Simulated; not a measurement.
# Mg12H25 (interstitial H2 in MgH2): the cost of one run

Method: DFT HSE06, scalar-relativistic, plane waves, PAW.

1 further run of the same task is left out (for a known fault of the program).

## Step 1: Starting point

Symmetry: P-1, No. 2, triclinic system. Conventional cell: a = 9.062 Å, b = 9.124 Å, c = 9.124 Å, α = 90.00°, β = 90.00°, γ = 90.00°. H (site symmetry 1) has 1 H at 0.73 Å as nearest neighbours. Around H (site symmetry 1) lie 1 H at 1.31 Å. H (site symmetry 1) has 3 Mg at 1.97 Å as nearest neighbours. Around Mg (site symmetry 1) lie 7 H at 1.97 to 2.05 Å. Mg (site symmetry 1) has 6 H at 1.97 Å as nearest neighbours. Only part of the 37 independent sites is listed.

Coordinates:

```
CELL_PARAMETERS angstrom
9.12360 0.00000 0.00000
0.00000 9.12360 0.00000
0.00000 0.00000 9.06150
ATOMIC_POSITIONS crystal
H 0.27740 0.02740 0.17770
H 0.22260 0.97260 0.15563
H 0.09745 0.90255 0.16667
H 0.40255 0.09745 0.16667
H 0.15255 0.15255 0.00000
H 0.15255 0.15255 0.33333
H 0.34745 0.84745 0.00000
H 0.34745 0.84745 0.33333
Mg 0.25000 0.25000 0.16667
Mg 0.25000 0.75000 0.16667
Mg 0.00000 0.00000 0.00000
Mg 0.00000 0.00000 0.33333
Mg 0.50000 0.00000 0.00000
Mg 0.50000 0.00000 0.33333
H 0.59745 0.90255 0.16667
H 0.90255 0.09745 0.16667
H 0.09745 0.90255 0.50000
H 0.09745 0.90255 0.83333
H 0.40255 0.09745 0.50000
H 0.40255 0.09745 0.83333
H 0.15255 0.65255 0.00000
H 0.15255 0.65255 0.33333
H 0.34745 0.34745 0.00000
H 0.34745 0.34745 0.33333
Mg 0.25000 0.25000 0.50000
Mg 0.25000 0.25000 0.83333
Mg 0.25000 0.75000 0.50000
Mg 0.25000 0.75000 0.83333
H 0.09745 0.40255 0.16667
H 0.40255 0.59745 0.16667
H 0.65255 0.15255 0.00000
H 0.65255 0.15255 0.33333
H 0.84745 0.84745 0.00000
H 0.84745 0.84745 0.33333
H 0.59745 0.90255 0.50000
H 0.59745 0.90255 0.83333
H 0.90255 0.09745 0.50000
H 0.90255 0.09745 0.83333
H 0.15255 0.15255 0.66667
H 0.34745 0.84745 0.66667
H 0.59745 0.40255 0.16667
H 0.90255 0.59745 0.16667
H 0.09745 0.40255 0.50000
H 0.09745 0.40255 0.83333
H 0.40255 0.59745 0.50000
H 0.40255 0.59745 0.83333
Mg 0.00000 0.00000 0.66667
Mg 0.50000 0.00000 0.66667
H 0.65255 0.65255 0.00000
H 0.65255 0.65255 0.33333
H 0.84745 0.34745 0.00000
H 0.84745 0.34745 0.33333
Mg 0.75000 0.25000 0.16667
Mg 0.75000 0.75000 0.16667
Mg 0.00000 0.50000 0.00000
Mg 0.00000 0.50000 0.33333
Mg 0.50000 0.50000 0.00000
Mg 0.50000 0.50000 0.33333
H 0.15255 0.65255 0.66667
H 0.34745 0.34745 0.66667
H 0.59745 0.40255 0.50000
H 0.59745 0.40255 0.83333
H 0.90255 0.59745 0.50000
H 0.90255 0.59745 0.83333
Mg 0.75000 0.25000 0.50000
Mg 0.75000 0.25000 0.83333
Mg 0.75000 0.75000 0.50000
Mg 0.75000 0.75000 0.83333
H 0.65255 0.15255 0.66667
H 0.84745 0.84745 0.66667
H 0.65255 0.65255 0.66667
H 0.84745 0.34745 0.66667
Mg 0.00000 0.50000 0.66667
Mg 0.50000 0.50000 0.66667
```

## Step 2: Relaxing the atoms: Mg24H50 defect cell, no spin

Contents of input.yaml:

```yaml
crystal:
  lattice:
    - [9.1236, 0.0, 0.0]
    - [0.0, 9.1236, 0.0]
    - [0.0, 0.0, 9.0615]
  atoms:
    - { symbol: H, position: [0.27740146, 0.02740146, 0.17770237] }
    - { symbol: H, position: [0.22259854, 0.97259854, 0.15563097] }
    - { symbol: H, position: [0.09745, 0.90255, 0.16666667] }
    - { symbol: H, position: [0.40255, 0.09745, 0.16666667] }
    - { symbol: H, position: [0.15255, 0.15255, 0.0] }
    - { symbol: H, position: [0.15255, 0.15255, 0.33333333] }
    - { symbol: H, position: [0.34745, 0.84745, 0.0] }
    - { symbol: H, position: [0.34745, 0.84745, 0.33333333] }
    - { symbol: Mg, position: [0.25, 0.25, 0.16666667] }
    - { symbol: Mg, position: [0.25, 0.75, 0.16666667] }
    - { symbol: Mg, position: [0.0, 0.0, 0.0] }
    - { symbol: Mg, position: [0.0, 0.0, 0.33333333] }
    - { symbol: Mg, position: [0.5, 0.0, 0.0] }
    - { symbol: Mg, position: [0.5, 0.0, 0.33333333] }
    - { symbol: H, position: [0.59745, 0.90255, 0.16666667] }
    - { symbol: H, position: [0.90255, 0.09745, 0.16666667] }
    - { symbol: H, position: [0.09745, 0.90255, 0.5] }
    - { symbol: H, position: [0.09745, 0.90255, 0.83333333] }
    - { symbol: H, position: [0.40255, 0.09745, 0.5] }
    - { symbol: H, position: [0.40255, 0.09745, 0.83333333] }
    - { symbol: H, position: [0.15255, 0.65255, 0.0] }
    - { symbol: H, position: [0.15255, 0.65255, 0.33333333] }
    - { symbol: H, position: [0.34745, 0.34745, 0.0] }
    - { symbol: H, position: [0.34745, 0.34745, 0.33333333] }
    - { symbol: Mg, position: [0.25, 0.25, 0.5] }
    - { symbol: Mg, position: [0.25, 0.25, 0.83333333] }
    - { symbol: Mg, position: [0.25, 0.75, 0.5] }
    - { symbol: Mg, position: [0.25, 0.75, 0.83333333] }
    - { symbol: H, position: [0.09745, 0.40255, 0.16666667] }
    - { symbol: H, position: [0.40255, 0.59745, 0.16666667] }
    - { symbol: H, position: [0.65255, 0.15255, 0.0] }
    - { symbol: H, position: [0.65255, 0.15255, 0.33333333] }
    - { symbol: H, position: [0.84745, 0.84745, 0.0] }
    - { symbol: H, position: [0.84745, 0.84745, 0.33333333] }
    - { symbol: H, position: [0.59745, 0.90255, 0.5] }
    - { symbol: H, position: [0.59745, 0.90255, 0.83333333] }
    - { symbol: H, position: [0.90255, 0.09745, 0.5] }
    - { symbol: H, position: [0.90255, 0.09745, 0.83333333] }
    - { symbol: H, position: [0.15255, 0.15255, 0.66666667] }
    - { symbol: H, position: [0.34745, 0.84745, 0.66666667] }
    - { symbol: H, position: [0.59745, 0.40255, 0.16666667] }
    - { symbol: H, position: [0.90255, 0.59745, 0.16666667] }
    - { symbol: H, position: [0.09745, 0.40255, 0.5] }
    - { symbol: H, position: [0.09745, 0.40255, 0.83333333] }
    - { symbol: H, position: [0.40255, 0.59745, 0.5] }
    - { symbol: H, position: [0.40255, 0.59745, 0.83333333] }
    - { symbol: Mg, position: [0.0, 0.0, 0.66666667] }
    - { symbol: Mg, position: [0.5, 0.0, 0.66666667] }
    - { symbol: H, position: [0.65255, 0.65255, 0.0] }
    - { symbol: H, position: [0.65255, 0.65255, 0.33333333] }
    - { symbol: H, position: [0.84745, 0.34745, 0.0] }
    - { symbol: H, position: [0.84745, 0.34745, 0.33333333] }
    - { symbol: Mg, position: [0.75, 0.25, 0.16666667] }
    - { symbol: Mg, position: [0.75, 0.75, 0.16666667] }
    - { symbol: Mg, position: [0.0, 0.5, 0.0] }
    - { symbol: Mg, position: [0.0, 0.5, 0.33333333] }
    - { symbol: Mg, position: [0.5, 0.5, 0.0] }
    - { symbol: Mg, position: [0.5, 0.5, 0.33333333] }
    - { symbol: H, position: [0.15255, 0.65255, 0.66666667] }
    - { symbol: H, position: [0.34745, 0.34745, 0.66666667] }
    - { symbol: H, position: [0.59745, 0.40255, 0.5] }
    - { symbol: H, position: [0.59745, 0.40255, 0.83333333] }
    - { symbol: H, position: [0.90255, 0.59745, 0.5] }
    - { symbol: H, position: [0.90255, 0.59745, 0.83333333] }
    - { symbol: Mg, position: [0.75, 0.25, 0.5] }
    - { symbol: Mg, position: [0.75, 0.25, 0.83333333] }
    - { symbol: Mg, position: [0.75, 0.75, 0.5] }
    - { symbol: Mg, position: [0.75, 0.75, 0.83333333] }
    - { symbol: H, position: [0.65255, 0.15255, 0.66666667] }
    - { symbol: H, position: [0.84745, 0.84745, 0.66666667] }
    - { symbol: H, position: [0.65255, 0.65255, 0.66666667] }
    - { symbol: H, position: [0.84745, 0.34745, 0.66666667] }
    - { symbol: Mg, position: [0.0, 0.5, 0.66666667] }
    - { symbol: Mg, position: [0.5, 0.5, 0.66666667] }
  symmetry: { detect: false }
scf:
  occupations: { method: fixed }
output:
  forces: true
  stress: false
  eigenvalues: true
  efg: {}
kpoints:
  mp_grid: { grid: [1, 1, 1] }
hamiltonian:
  xc: hse06
relax:
  f_tol: 0.02
  max_steps: 80
```

Command:

```sh
> dft run input.yaml --threads 8 --pin off --max-ram 16384MiB --backend cpu --events-out ev --progress --plain --runs-dir out
```

**Question.** How long does this run take on 8 threads of Arm Neoverse V1, shared host, and how much memory does it need?

About 1.9 min, with a peak of 1.4 GiB.
